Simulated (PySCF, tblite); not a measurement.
# C₂H₅Br₂FSi: geometry, infrared bands and NMR shifts

What infrared bands and NMR shifts should C₂H₅Br₂FSi (`CC[Si](F)(Br)Br`) show?

Programs: tblite 0.8.0 and PySCF 2.14.0, with density-fitted response routines of our own. Each step states its level of theory. These are calculated values for one molecule in the gas phase, unless marked as measured. Atoms are numbered from 0 throughout.

### 1 Starting geometry

11 atoms, charge 0, multiplicity 1; geometry from: force field or distance geometry start.

Bonds of the start (Å): C0–C1 1.54, C1–Si2 1.87, Si2–F3 1.69, Si2–Br4 2.26, Si2–Br5 2.24, C0–H6 1.12, C0–H7 1.12, C0–H8 1.10, C1–H9 1.09, C1–H10 1.12.

### 2 Relaxing the molecule with GFN2-xTB

The job: settings as JSON, then the geometry in Å.

```
{"job": {"kind": "relax", "xc": "GFN2-xTB", "basis": "xTB"}, "charge": 0, "multiplicity": 1}
C      1.305300    -0.184100     0.268800
C      0.184400    -0.420500    -0.757400
Si    -1.317500     0.406500    -0.023400
F     -2.327300     1.066900    -1.199600
Br    -0.552600     2.029900     1.357600
Br    -2.322400    -1.141800     1.254100
H      0.830900     0.084400     1.247800
H      1.885100     0.725500    -0.020500
H      1.918400    -1.073800     0.452200
H      0.408700     0.030200    -1.720700
H     -0.007700    -1.520500    -0.884800
```

Launch:

```
$ OMP_NUM_THREADS=1 python probes_run.py task.json out
```

The driver reads the jobs from task.json and runs them one after another.

**Question.** This job is followed by: GFN2-xTB harmonic vibrations, gas phase; GIAO PBE0/pcSseg-1 NMR shielding, non-relativistic, gas phase. What will the session give for the following? strongest single infrared mode (GFN2-xTB); zero-point energy (GFN2-xTB); 13C shifts against TMS (PBE0/pcSseg-1); 1H shifts against TMS (PBE0/pcSseg-1, means over atoms taken as alike); 29Si shifts against TMS (PBE0/pcSseg-1); 19F shifts against CFCl3 (PBE0/pcSseg-1); 79Br shifts against HBr (PBE0/pcSseg-1, means over atoms taken as alike); surface potential, least and greatest.

**Answer**, as computed:

| quantity | value |
| --- | --- |
| strongest single infrared mode (GFN2-xTB) | 846 cm⁻¹, 200 km/mol |
| zero-point energy (GFN2-xTB) | 44.3 kcal/mol |
| 13C shifts against TMS (PBE0/pcSseg-1) | 21.7, 7.8 ppm |
| 1H shifts against TMS (PBE0/pcSseg-1, means over atoms taken as alike) | 1.39, 1.20 ppm |
| 29Si shifts against TMS (PBE0/pcSseg-1) | 39.9 ppm |
| 19F shifts against CFCl3 (PBE0/pcSseg-1) | -107.4 ppm |
| 79Br shifts against HBr (PBE0/pcSseg-1, means over atoms taken as alike) | 191 ppm |
| surface potential, least and greatest | -0.86 V and 1.13 V |

Over 89 steps the energy fell by 0.691 eV; of the close pairs, Si2–F3 changed most, 1.685 to 1.602 Å. No mode is imaginary among the 27: a minimum at this level. The strongest single mode, at 846 cm⁻¹, moves mainly F3 and Si2. GFN2-xTB is a fitted tight-binding method: band positions and strengths are rough. Its intensities can rank the bands wrongly. At PBE0/pcSseg-1: The widest tensor belongs to Br4, Br5: span 721 ppm, with a paramagnetic part of -694 ppm. Spin-orbit coupling is left out, which matters for shieldings and couplings at and beside the heavy atoms.

Wall-clock, with 11 atoms in the input: PBE0/pcSseg-1 NMR shielding in PySCF, 38 s, on one thread of Arm Neoverse V1. The hosts were shared with other jobs, which can slow a run.
